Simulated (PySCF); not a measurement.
# CdN (quartet): the SCF solver's settings, part 2 of 4

PySCF 2.14.0; each run moves one setting of the base script, with the edits that it forces. The steps go on from the part before.

### Step 4. DIIS space 12

Edit 2 changes DIIS space: default → 12.

File input.py:

```python
from pyscf import gto, scf, mcscf, mrpt

mol = gto.M(
    atom='Cd 0 0 0; N 0 0 1.952',
    basis='crenbl',
    ecp={'Cd': 'crenbl', 'N': 'crenbl'},
    charge=0,
    spin=3,
    verbose=4,
)
mf = scf.ROHF(mol)
mf.diis_space = 12
mf.kernel()
mc = mcscf.CASSCF(mf, 4, 3)
mc.kernel()
mc.analyze()
mrpt.NEVPT(mc).kernel()
mf.dip_moment()
print('orbital energies (hartree):', mf.mo_energy[..., max(0, mol.nelec[1]-3):mol.nelec[0]+3].round(4))
```

Started as:

```bash
OMP_NUM_THREADS=1 python input.py
```

The program printed:

```text
[... 22 set-up lines left out, the same as in an earlier log ...]
initial guess = minao
[... 4 set-up lines left out, the same as in an earlier log ...]
diis_space = 12
[... 8 set-up lines left out, the same as in an earlier log ...]
init E= -140.948939003683
  HOMO = -0.43147205328621  LUMO = -0.197174332494824  gap/eV = 6.37557
cycle= 1 E= -174.854067982831  delta_E= -33.9  |g|= 2.41  |ddm|= 6.82
  HOMO = -0.110192565456207  LUMO = 0.095576945108052  gap/eV = 5.59927
cycle= 2 E= -173.116700027175  delta_E= 1.74  |g|= 3.06  |ddm|= 3.12

WARN: HOMO 0.0516060560408507 >= LUMO -0.0890111388551196

cycle= 3 E= -173.782070618922  delta_E= -0.665  |g|=  1.3  |ddm|= 2.79
  HOMO = -0.248653982978377  LUMO = 0.0116627672625592  gap/eV = 7.08358
cycle= 4 E= -175.367407033936  delta_E= -1.59  |g|= 0.548  |ddm|= 2.21
  HOMO = -0.162378531057358  LUMO = 0.0316756049876625  gap/eV = 5.28048
cycle= 5 E= -175.461904095899  delta_E= -0.0945  |g|= 0.216  |ddm|= 0.478
  HOMO = -0.142832556878518  LUMO = 0.0534702279412891  gap/eV = 5.34167
cycle= 6 E= -175.481086468115  delta_E= -0.0192  |g|= 0.112  |ddm|= 0.316
  HOMO = -0.131679186498631  LUMO = 0.0548333082567931  gap/eV = 5.07526
cycle= 7 E= -175.487457849067  delta_E= -0.00637  |g|= 0.0215  |ddm|= 0.23
  HOMO = -0.129810992197024  LUMO = 0.0587549354000164  gap/eV = 5.13114
cycle= 8 E= -175.487840068451  delta_E= -0.000382  |g|= 0.0236  |ddm|= 0.0764
  HOMO = -0.127085237780264  LUMO = 0.058195339892978  gap/eV = 5.04174
cycle= 9 E= -175.488334003373  delta_E= -0.000494  |g|= 0.0028  |ddm|= 0.0544
  HOMO = -0.126797823711292  LUMO = 0.058030323322204  gap/eV = 5.02943
cycle= 10 E= -175.488353486095  delta_E= -1.95e-05  |g|= 0.00114  |ddm|= 0.0137
  HOMO = -0.126751991589981  LUMO = 0.0580774525097783  gap/eV = 5.02947
cycle= 11 E= -175.488359054979  delta_E= -5.57e-06  |g|= 0.000438  |ddm|= 0.00839
  HOMO = -0.12680003872103  LUMO = 0.0580340601706656  gap/eV = 5.02959
cycle= 12 E= -175.488360078116  delta_E= -1.02e-06  |g|= 0.000159  |ddm|= 0.00424
  HOMO = -0.12680759418766  LUMO = 0.0580333421868229  gap/eV = 5.02978
cycle= 13 E= -175.488360182705  delta_E= -1.05e-07  |g|= 7.84e-05  |ddm|= 0.00126
  HOMO = -0.126803945484222  LUMO = 0.0580391538358565  gap/eV = 5.02984
cycle= 14 E= -175.488360202444  delta_E= -1.97e-08  |g|= 1.94e-05  |ddm|= 0.000548
  HOMO = -0.126803589364211  LUMO = 0.0580405228532611  gap/eV = 5.02986
cycle= 15 E= -175.488360203424  delta_E= -9.8e-10  |g|= 7.34e-06  |ddm|= 0.000169
  HOMO = -0.126804208518672  LUMO = 0.0580410212081252  gap/eV = 5.02989
Extra cycle  E= -175.488360203428  delta_E= -4.26e-12  |g|= 7.19e-06  |ddm|= 2.13e-05
converged SCF energy = -175.488360203428

******** <class 'pyscf.mcscf.mc1step.CASSCF'> ********
CAS (3e+0e, 4o), ncore = 11, nvir = 41
max_cycle_macro = 50
max_cycle_micro = 4
conv_tol = 1e-07
conv_tol_grad = None
orbital rotation max_stepsize = 0.02
orbital rotation threshold for CI restart = 0.01
augmented hessian ah_max_cycle = 30
augmented hessian ah_conv_tol = 1e-12
augmented hessian ah_linear dependence = 1e-14
augmented hessian ah_level shift = 1e-08
augmented hessian ah_start_tol = 2.5
augmented hessian ah_start_cycle = 3
augmented hessian ah_grad_trust_region = 3
kf_trust_region = 3
kf_interval = 4
ci_response_space = 4
ci_grad_trust_region = 3
with_dep4 0
natorb = False
canonicalization = True
sorting_mo_energy = False
ao2mo_level = 2
internal_rotation = False
******** <class 'pyscf.fci.direct_spin1.FCISolver'> ********
max. cycles = 50
conv_tol = 1e-08
davidson only = False
linear dependence = 1e-12
level shift = 0.001
max iter space = 12
nroots = 1
pspace_size = 400
spin = None
CASCI E = -175.488360203441  S^2 = 3.7500000
Set conv_tol_grad to 0.000316228
macro iter   1 (  1 JK    1 micro), CASSCF E = -175.488360203441  dE =  0.00000000e+00  S^2 = 3.7500000
               |grad[o]|=6.23e-06  |grad[c]|=9.77e-15  |ddm|=    0  |maxRot[o]|=    0
1-step CASSCF converged in   1 macro (  1 JK   1 micro) steps
CASSCF canonicalization
Density matrix diagonal elements [1.0000000e+00 1.0000000e+00 1.0000000e+00 3.3374379e-11]
CASSCF energy = -175.488360203441
CASCI E = -175.488360203441  E(CI) = -2.29875963241366  S^2 = 3.7500000
Natural occ [ 1.00000000e+00  1.00000000e+00  1.00000000e+00 -2.54984925e-26]
Natural orbital (expansion on meta-Lowdin AOs) in CAS space
               #1        #2        #3        #4
0 Cd 4s         -0.00000  -0.01443   0.00000   0.00000
0 Cd 5s         -0.00000  -0.77313   0.00000   0.00000
0 Cd 6s         -0.00000  -0.07871   0.00000  -0.00000
0 Cd 7s         -0.00000   0.00570   0.00000  -0.00000
0 Cd 8s          0.00000   0.03589  -0.00000   0.00000
0 Cd 4px         0.00000   0.01642  -0.00000  -0.00000
0 Cd 4py         0.00229  -0.00000  -0.01797   0.00499
0 Cd 4pz        -0.01797  -0.00000  -0.00229  -0.03908
0 Cd 5px         0.00000   0.02588   0.00000   0.00000
0 Cd 5py         0.00268  -0.00000  -0.02095  -0.00118
0 Cd 5pz         0.02095  -0.00000   0.00268  -0.00923
0 Cd 6px         0.00000   0.07018  -0.00000  -0.00000
0 Cd 6py         0.01168  -0.00000  -0.09148   0.11535
0 Cd 6pz        -0.09149  -0.00000  -0.01168  -0.90321
0 Cd 7px         0.00000   0.33941  -0.00000   0.00000
0 Cd 7py         0.00123  -0.00000  -0.00966  -0.04313
0 Cd 7pz        -0.00966  -0.00000  -0.00123   0.33776
0 Cd 8px        -0.00000  -0.04738   0.00000   0.00000
0 Cd 8py        -0.00133   0.00000   0.01041   0.02346
0 Cd 8pz        -0.01041  -0.00000  -0.00133   0.18371
0 Cd 4dxy        0.06029  -0.00000   0.00770  -0.02236
0 Cd 4dyz        0.00000   0.06143  -0.00000  -0.00000
0 Cd 4dz^2      -0.00770   0.00000   0.06029   0.00286
0 Cd 4dxz        0.00000   0.00000  -0.00000  -0.00000
0 Cd 4dx2-y2    -0.00000  -0.00000   0.00000  -0.00000
0 Cd 5dxy        0.09048  -0.00000   0.01155  -0.00973
0 Cd 5dyz        0.00000   0.16290  -0.00000  -0.00000
0 Cd 5dz^2      -0.01155   0.00000   0.09048   0.00124
0 Cd 5dxz        0.00000   0.00000  -0.00000   0.00000
0 Cd 5dx2-y2     0.00000   0.00000  -0.00000   0.00000
0 Cd 6dxy       -0.00655   0.00000  -0.00084   0.03424
0 Cd 6dyz       -0.00000  -0.07117   0.00000   0.00000
0 Cd 6dz^2       0.00084   0.00000  -0.00655  -0.00437
0 Cd 6dxz        0.00000   0.00000  -0.00000   0.00000
0 Cd 6dx2-y2     0.00000  -0.00000  -0.00000   0.00000
0 Cd 7dxy       -0.02911   0.00000  -0.00372   0.04984
0 Cd 7dyz        0.00000   0.04342  -0.00000  -0.00000
0 Cd 7dz^2      -0.00372  -0.00000   0.02911   0.00637
0 Cd 7dxz        0.00000  -0.00000  -0.00000   0.00000
0 Cd 7dx2-y2     0.00000  -0.00000  -0.00000  -0.00000
1 N 2s          -0.00000   0.13759  -0.00000  -0.00000
1 N 3s           0.00000   0.09649  -0.00000  -0.00000
1 N 4s           0.00000   0.04948  -0.00000  -0.00000
1 N 5s           0.00000   0.05483  -0.00000  -0.00000
1 N 2px         -0.12493   0.00000   0.97825   0.01028
1 N 2py          0.97825  -0.00000   0.12493  -0.08047
1 N 2pz          0.00000   0.43086  -0.00000  -0.00000
1 N 3px          0.00895  -0.00000  -0.07005   0.00842
1 N 3py         -0.07005   0.00000  -0.00895  -0.06591
1 N 3pz         -0.00000  -0.12023   0.00000  -0.00000
1 N 4px         -0.00007  -0.00000   0.00052   0.00740
1 N 4py          0.00052  -0.00000   0.00007  -0.05795
1 N 4pz         -0.00000  -0.00877   0.00000  -0.00000
1 N 5px         -0.00055   0.00000   0.00429  -0.00219
1 N 5py          0.00429   0.00000   0.00055   0.01713
1 N 5pz          0.00000   0.01069  -0.00000   0.00000
<mo_coeff-mcscf|mo_coeff-hf>  1      1        1.00000000
<mo_coeff-mcscf|mo_coeff-hf>  2      2        1.00000000
<mo_coeff-mcscf|mo_coeff-hf>  3      3        1.00000000
<mo_coeff-mcscf|mo_coeff-hf>  4      4        1.00000000
<mo_coeff-mcscf|mo_coeff-hf>  5      5        1.00000000
<mo_coeff-mcscf|mo_coeff-hf>  6      6        0.99998761
<mo_coeff-mcscf|mo_coeff-hf>  7      7        0.99998761
<mo_coeff-mcscf|mo_coeff-hf>  8      9        1.00000000
<mo_coeff-mcscf|mo_coeff-hf>  9      8        1.00000000
<mo_coeff-mcscf|mo_coeff-hf>  10     10       1.00000000
<mo_coeff-mcscf|mo_coeff-hf>  11     11       1.00000000
<mo_coeff-mcscf|mo_coeff-hf>  12     12       1.00000000
<mo_coeff-mcscf|mo_coeff-hf>  13     13       1.00000000
<mo_coeff-mcscf|mo_coeff-hf>  14     14       1.00000000
<mo_coeff-mcscf|mo_coeff-hf>  15     15       1.00000000
<mo_coeff-mcscf|mo_coeff-hf>  16     16       1.00000000
<mo_coeff-mcscf|mo_coeff-hf>  17     17       1.00000000
<mo_coeff-mcscf|mo_coeff-hf>  18     18       1.00000000
<mo_coeff-mcscf|mo_coeff-hf>  19     20       1.00000000
<mo_coeff-mcscf|mo_coeff-hf>  20     19       1.00000000
<mo_coeff-mcscf|mo_coeff-hf>  21     21       1.00000000
<mo_coeff-mcscf|mo_coeff-hf>  22     22       1.00000000
<mo_coeff-mcscf|mo_coeff-hf>  23     23       0.99874370
<mo_coeff-mcscf|mo_coeff-hf>  24     24       0.99874370
<mo_coeff-mcscf|mo_coeff-hf>  25     26       1.00000000
<mo_coeff-mcscf|mo_coeff-hf>  26     25       1.00000000
<mo_coeff-mcscf|mo_coeff-hf>  27     28       1.00000000
<mo_coeff-mcscf|mo_coeff-hf>  28     27       1.00000000
<mo_coeff-mcscf|mo_coeff-hf>  29     29       1.00000000
<mo_coeff-mcscf|mo_coeff-hf>  30     30       1.00000000
<mo_coeff-mcscf|mo_coeff-hf>  31     31       1.00000000
<mo_coeff-mcscf|mo_coeff-hf>  32     32       1.00000000
<mo_coeff-mcscf|mo_coeff-hf>  33     33       1.00000000
<mo_coeff-mcscf|mo_coeff-hf>  34     34       1.00000000
<mo_coeff-mcscf|mo_coeff-hf>  35     35       1.00000000
<mo_coeff-mcscf|mo_coeff-hf>  36     36       0.99336254
<mo_coeff-mcscf|mo_coeff-hf>  37     37       0.99336254
<mo_coeff-mcscf|mo_coeff-hf>  38     39       1.00000000
<mo_coeff-mcscf|mo_coeff-hf>  39     38       1.00000000
<mo_coeff-mcscf|mo_coeff-hf>  40     40       1.00000000
<mo_coeff-mcscf|mo_coeff-hf>  41     41       1.00000000
<mo_coeff-mcscf|mo_coeff-hf>  42     42       1.00000000
<mo_coeff-mcscf|mo_coeff-hf>  43     43       1.00000000
<mo_coeff-mcscf|mo_coeff-hf>  44     44       0.99536258
<mo_coeff-mcscf|mo_coeff-hf>  45     45       0.99536258
<mo_coeff-mcscf|mo_coeff-hf>  46     47       1.00000000
<mo_coeff-mcscf|mo_coeff-hf>  47     46       1.00000000
<mo_coeff-mcscf|mo_coeff-hf>  48     48       1.00000000
<mo_coeff-mcscf|mo_coeff-hf>  49     50       1.00000000
<mo_coeff-mcscf|mo_coeff-hf>  50     49       1.00000000
<mo_coeff-mcscf|mo_coeff-hf>  51     51       1.00000000
<mo_coeff-mcscf|mo_coeff-hf>  52     53       1.00000000
<mo_coeff-mcscf|mo_coeff-hf>  53     52       1.00000000
<mo_coeff-mcscf|mo_coeff-hf>  54     54       1.00000000
<mo_coeff-mcscf|mo_coeff-hf>  55     55       1.00000000
<mo_coeff-mcscf|mo_coeff-hf>  56     56       1.00000000
** Largest CI components **
  [alpha occ-orbitals] [beta occ-orbitals]            CI coefficient
  [0 1 2]              []                              0.999999999983
 ** Mulliken pop on meta-lowdin orthogonal AOs  **
 ** Mulliken pop  **
pop of  0 Cd 4s           1.79532
pop of  0 Cd 5s           1.22679
pop of  0 Cd 6s           0.01530
pop of  0 Cd 7s           0.04766
pop of  0 Cd 8s           0.16899
pop of  0 Cd 4px          0.01629
pop of  0 Cd 4py          0.29395
pop of  0 Cd 4pz          0.29395
pop of  0 Cd 5px          0.15187
pop of  0 Cd 5py          1.69705
pop of  0 Cd 5pz          1.69705
pop of  0 Cd 6px          1.78169
pop of  0 Cd 6py          0.00934
pop of  0 Cd 6pz          0.00934
pop of  0 Cd 7px          0.14356
pop of  0 Cd 7py          0.00278
pop of  0 Cd 7pz          0.00278
pop of  0 Cd 8px          0.01429
pop of  0 Cd 8py          0.00381
pop of  0 Cd 8pz          0.00381
pop of  0 Cd 4dxy         0.37291
pop of  0 Cd 4dyz         0.36936
pop of  0 Cd 4dz^2        0.37291
pop of  0 Cd 4dxz         0.37088
pop of  0 Cd 4dx2-y2      1.97510
pop of  0 Cd 5dxy         1.54655
pop of  0 Cd 5dyz         1.47661
pop of  0 Cd 5dz^2        1.54655
pop of  0 Cd 5dxz         1.56964
pop of  0 Cd 5dx2-y2      0.00483
pop of  0 Cd 6dxy         0.02861
pop of  0 Cd 6dyz         0.02187
pop of  0 Cd 6dz^2        0.02861
pop of  0 Cd 6dxz         0.03313
pop of  0 Cd 6dx2-y2      0.00208
pop of  0 Cd 7dxy         0.03324
pop of  0 Cd 7dyz         0.05038
pop of  0 Cd 7dz^2        0.03324
pop of  0 Cd 7dxz         0.02635
pop of  0 Cd 7dx2-y2      0.01799
pop of  1 N 2s            1.90497
pop of  1 N 3s            0.02803
pop of  1 N 4s            0.01269
pop of  1 N 5s            0.05985
pop of  1 N 2px           0.99698
pop of  1 N 2py           0.99698
pop of  1 N 2pz           1.66237
pop of  1 N 3px           0.01352
pop of  1 N 3py           0.01352
pop of  1 N 3pz           0.04694
pop of  1 N 4px           0.00101
pop of  1 N 4py           0.00101
pop of  1 N 4pz           0.00444
pop of  1 N 5px           0.00024
pop of  1 N 5py           0.00024
pop of  1 N 5pz           0.00073
 ** Mulliken atomic charges  **
charge of    0Cd =      0.74351
charge of    1N =     -0.74351
Mulliken spin population analysis on meta-Lowdin AOs:
 ** Mulliken pop on meta-lowdin orthogonal AOs  **
 ** Mulliken pop  **
pop of  0 Cd 4s           0.00021
pop of  0 Cd 5s           0.59773
pop of  0 Cd 6s           0.00619
pop of  0 Cd 7s           0.00003
pop of  0 Cd 8s           0.00129
pop of  0 Cd 4px          0.00027
pop of  0 Cd 4py          0.00033
pop of  0 Cd 4pz          0.00033
pop of  0 Cd 5px          0.00067
pop of  0 Cd 5py          0.00045
pop of  0 Cd 5pz          0.00045
pop of  0 Cd 6px          0.00492
pop of  0 Cd 6py          0.00851
pop of  0 Cd 6pz          0.00851
pop of  0 Cd 7px          0.11520
pop of  0 Cd 7py          0.00009
pop of  0 Cd 7pz          0.00009
pop of  0 Cd 8px          0.00224
pop of  0 Cd 8py          0.00011
pop of  0 Cd 8pz          0.00011
pop of  0 Cd 4dxy         0.00369
pop of  0 Cd 4dyz         0.00377
pop of  0 Cd 4dz^2        0.00369
pop of  0 Cd 4dxz         0.00000
pop of  0 Cd 4dx2-y2      0.00000
pop of  0 Cd 5dxy         0.00832
pop of  0 Cd 5dyz         0.02654
pop of  0 Cd 5dz^2        0.00832
pop of  0 Cd 5dxz         0.00000
pop of  0 Cd 5dx2-y2      0.00000
pop of  0 Cd 6dxy         0.00004
pop of  0 Cd 6dyz         0.00507
pop of  0 Cd 6dz^2        0.00004
pop of  0 Cd 6dxz         0.00000
pop of  0 Cd 6dx2-y2      0.00000
pop of  0 Cd 7dxy         0.00086
pop of  0 Cd 7dyz         0.00189
pop of  0 Cd 7dz^2        0.00086
pop of  0 Cd 7dxz         0.00000
pop of  0 Cd 7dx2-y2      0.00000
pop of  1 N 2s            0.01893
pop of  1 N 3s            0.00931
pop of  1 N 4s            0.00245
pop of  1 N 5s            0.00301
pop of  1 N 2px           0.97259
pop of  1 N 2py           0.97259
pop of  1 N 2pz           0.18564
pop of  1 N 3px           0.00499
pop of  1 N 3py           0.00499
pop of  1 N 3pz           0.01446
pop of  1 N 4px           0.00000
pop of  1 N 4py           0.00000
pop of  1 N 4pz           0.00008
pop of  1 N 5px           0.00002
pop of  1 N 5py           0.00002
pop of  1 N 5pz           0.00011
 ** Mulliken atomic charges  **
charge of    0Cd =     19.18918
charge of    1N =      2.81082
spop of 0 Cd 4s         0.00021
spop of 0 Cd 5s         0.59773
spop of 0 Cd 6s         0.00619
spop of 0 Cd 7s         0.00003
spop of 0 Cd 8s         0.00129
spop of 0 Cd 4px        0.00027
spop of 0 Cd 4py        0.00033
spop of 0 Cd 4pz        0.00033
spop of 0 Cd 5px        0.00067
spop of 0 Cd 5py        0.00045
spop of 0 Cd 5pz        0.00045
spop of 0 Cd 6px        0.00492
spop of 0 Cd 6py        0.00851
spop of 0 Cd 6pz        0.00851
spop of 0 Cd 7px        0.11520
spop of 0 Cd 7py        0.00009
spop of 0 Cd 7pz        0.00009
spop of 0 Cd 8px        0.00224
spop of 0 Cd 8py        0.00011
spop of 0 Cd 8pz        0.00011
spop of 0 Cd 4dxy       0.00369
spop of 0 Cd 4dyz       0.00377
spop of 0 Cd 4dz^2      0.00369
spop of 0 Cd 4dxz       0.00000
spop of 0 Cd 4dx2-y2    0.00000
spop of 0 Cd 5dxy       0.00832
spop of 0 Cd 5dyz       0.02654
spop of 0 Cd 5dz^2      0.00832
spop of 0 Cd 5dxz       0.00000
spop of 0 Cd 5dx2-y2    0.00000
spop of 0 Cd 6dxy       0.00004
spop of 0 Cd 6dyz       0.00507
spop of 0 Cd 6dz^2      0.00004
spop of 0 Cd 6dxz       0.00000
spop of 0 Cd 6dx2-y2    0.00000
spop of 0 Cd 7dxy       0.00086
spop of 0 Cd 7dyz       0.00189
spop of 0 Cd 7dz^2      0.00086
spop of 0 Cd 7dxz       0.00000
spop of 0 Cd 7dx2-y2    0.00000
spop of 1 N 2s          0.01893
spop of 1 N 3s          0.00931
spop of 1 N 4s          0.00245
spop of 1 N 5s          0.00301
spop of 1 N 2px         0.97259
spop of 1 N 2py         0.97259
spop of 1 N 2pz         0.18564
spop of 1 N 3px         0.00499
spop of 1 N 3py         0.00499
spop of 1 N 3pz         0.01446
spop of 1 N 4px         0.00000
spop of 1 N 4py         0.00000
spop of 1 N 4pz         0.00008
spop of 1 N 5px         0.00002
spop of 1 N 5py         0.00002
spop of 1 N 5pz         0.00011
Mulliken atomic spins:
spin of  0Cd =      0.81082
spin of  1N =      2.18918

******** <class 'pyscf.mrpt.nevpt2.NEVPT'> ********
NEVPT2 (3e+0e, 4o), ncore = 11, nvir = 41
root = 0

WARN: Active orbitals [3] (occs = [-2.54984925e-26]) are canonicalized with external orbitals

Natural occ [ 1.00000000e+00  1.00000000e+00  1.00000000e+00 -2.54984925e-26]
Natural orbital (expansion on meta-Lowdin AOs) in CAS space
               #1        #2        #3        #4
0 Cd 4s         -0.00000  -0.01443   0.00000   0.00000
0 Cd 5s         -0.00000  -0.77313   0.00000   0.00000
0 Cd 6s         -0.00000  -0.07871   0.00000  -0.00000
0 Cd 7s         -0.00000   0.00570   0.00000  -0.00000
0 Cd 8s          0.00000   0.03589  -0.00000   0.00000
0 Cd 4px         0.00000   0.01642  -0.00000  -0.00000
0 Cd 4py         0.00229  -0.00000  -0.01797  -0.03908
0 Cd 4pz        -0.01797  -0.00000  -0.00229  -0.00499
0 Cd 5px         0.00000   0.02588   0.00000   0.00000
0 Cd 5py         0.00268  -0.00000  -0.02095   0.00923
0 Cd 5pz         0.02095  -0.00000   0.00268  -0.00118
0 Cd 6px         0.00000   0.07018  -0.00000  -0.00000
0 Cd 6py         0.01168  -0.00000  -0.09148  -0.90321
0 Cd 6pz        -0.09149  -0.00000  -0.01168  -0.11535
0 Cd 7px         0.00000   0.33941  -0.00000   0.00000
0 Cd 7py         0.00123  -0.00000  -0.00966   0.33776
0 Cd 7pz        -0.00966  -0.00000  -0.00123   0.04313
0 Cd 8px        -0.00000  -0.04738   0.00000   0.00000
0 Cd 8py        -0.00133   0.00000   0.01041  -0.18371
0 Cd 8pz        -0.01041  -0.00000  -0.00133   0.02346
0 Cd 4dxy        0.06029  -0.00000   0.00770  -0.00286
0 Cd 4dyz        0.00000   0.06143  -0.00000  -0.00000
0 Cd 4dz^2      -0.00770   0.00000   0.06029  -0.02236
0 Cd 4dxz        0.00000   0.00000  -0.00000   0.00000
0 Cd 4dx2-y2    -0.00000  -0.00000   0.00000  -0.00000
0 Cd 5dxy        0.09048  -0.00000   0.01155  -0.00124
0 Cd 5dyz        0.00000   0.16290  -0.00000  -0.00000
0 Cd 5dz^2      -0.01155   0.00000   0.09048  -0.00973
0 Cd 5dxz        0.00000   0.00000  -0.00000   0.00000
0 Cd 5dx2-y2     0.00000   0.00000  -0.00000   0.00000
0 Cd 6dxy       -0.00655   0.00000  -0.00084   0.00437
0 Cd 6dyz       -0.00000  -0.07117   0.00000  -0.00000
0 Cd 6dz^2       0.00084   0.00000  -0.00655   0.03424
0 Cd 6dxz        0.00000   0.00000  -0.00000  -0.00000
0 Cd 6dx2-y2     0.00000  -0.00000  -0.00000   0.00000
0 Cd 7dxy       -0.02911   0.00000  -0.00372   0.00637
0 Cd 7dyz        0.00000   0.04342  -0.00000   0.00000
0 Cd 7dz^2      -0.00372  -0.00000   0.02911  -0.04984
0 Cd 7dxz        0.00000  -0.00000  -0.00000  -0.00000
0 Cd 7dx2-y2     0.00000  -0.00000  -0.00000  -0.00000
1 N 2s          -0.00000   0.13759  -0.00000  -0.00000
1 N 3s           0.00000   0.09649  -0.00000  -0.00000
1 N 4s           0.00000   0.04948  -0.00000  -0.00000
1 N 5s           0.00000   0.05483  -0.00000  -0.00000
1 N 2px         -0.12493   0.00000   0.97825  -0.08047
1 N 2py          0.97825  -0.00000   0.12493  -0.01028
1 N 2pz          0.00000   0.43086  -0.00000  -0.00000
1 N 3px          0.00895  -0.00000  -0.07005  -0.06591
1 N 3py         -0.07005   0.00000  -0.00895  -0.00842
1 N 3pz         -0.00000  -0.12023   0.00000  -0.00000
1 N 4px         -0.00007  -0.00000   0.00052  -0.05795
1 N 4py          0.00052  -0.00000   0.00007  -0.00740
1 N 4pz         -0.00000  -0.00877   0.00000  -0.00000
1 N 5px         -0.00055   0.00000   0.00429   0.01713
1 N 5py          0.00429   0.00000   0.00055   0.00219
1 N 5pz          0.00000   0.01069  -0.00000   0.00000
<CAS-nat-orb|mo-hf>  12     13       1.00000000
<CAS-nat-orb|mo-hf>  13     14       1.00000000
<CAS-nat-orb|mo-hf>  14     12       1.00000000
<CAS-nat-orb|mo-hf>  15     16       1.00000000
Sr    (-1)',   E = -0.00055070863827
Si    (+1)',   E = -0.00115019464687
Sijrs (0)  ,   E = -0.22443803185322
Sijr  (+1) ,   E = -0.01705978114328
Srsi  (-1) ,   E = -0.03899786496190
Srs   (-2) ,   E = -0.00484641669802
Sij   (+2) ,   E = -0.00061195915871
Sir   (0)' ,   E = -0.01785154702496
Nevpt2 Energy = -0.305506504125214
Dipole moment(X, Y, Z, Debye): -0.00000,  0.00000, -2.32952
orbital energies (hartree): [-0.7621 -0.736  -0.3953 -0.1457 -0.1457 -0.1268  0.058   0.058   0.1061]
```

Wall time 3.1 s (1 thread of Arm Neoverse N1, shared host).

Result: E(SCF) = -175.488360 Eh (no change), 15 cycles, E(CAS) − E(SCF) = 0.00000 Eh, NEVPT2 = -0.30551 Eh, μ = 2.33 D (of the SCF density).

Natural occupations of the active orbitals: 1.00, 1.00, 1.00, 0.00. All lie within 0.1 of a whole number.

(Part 2 of 4 ends here.)
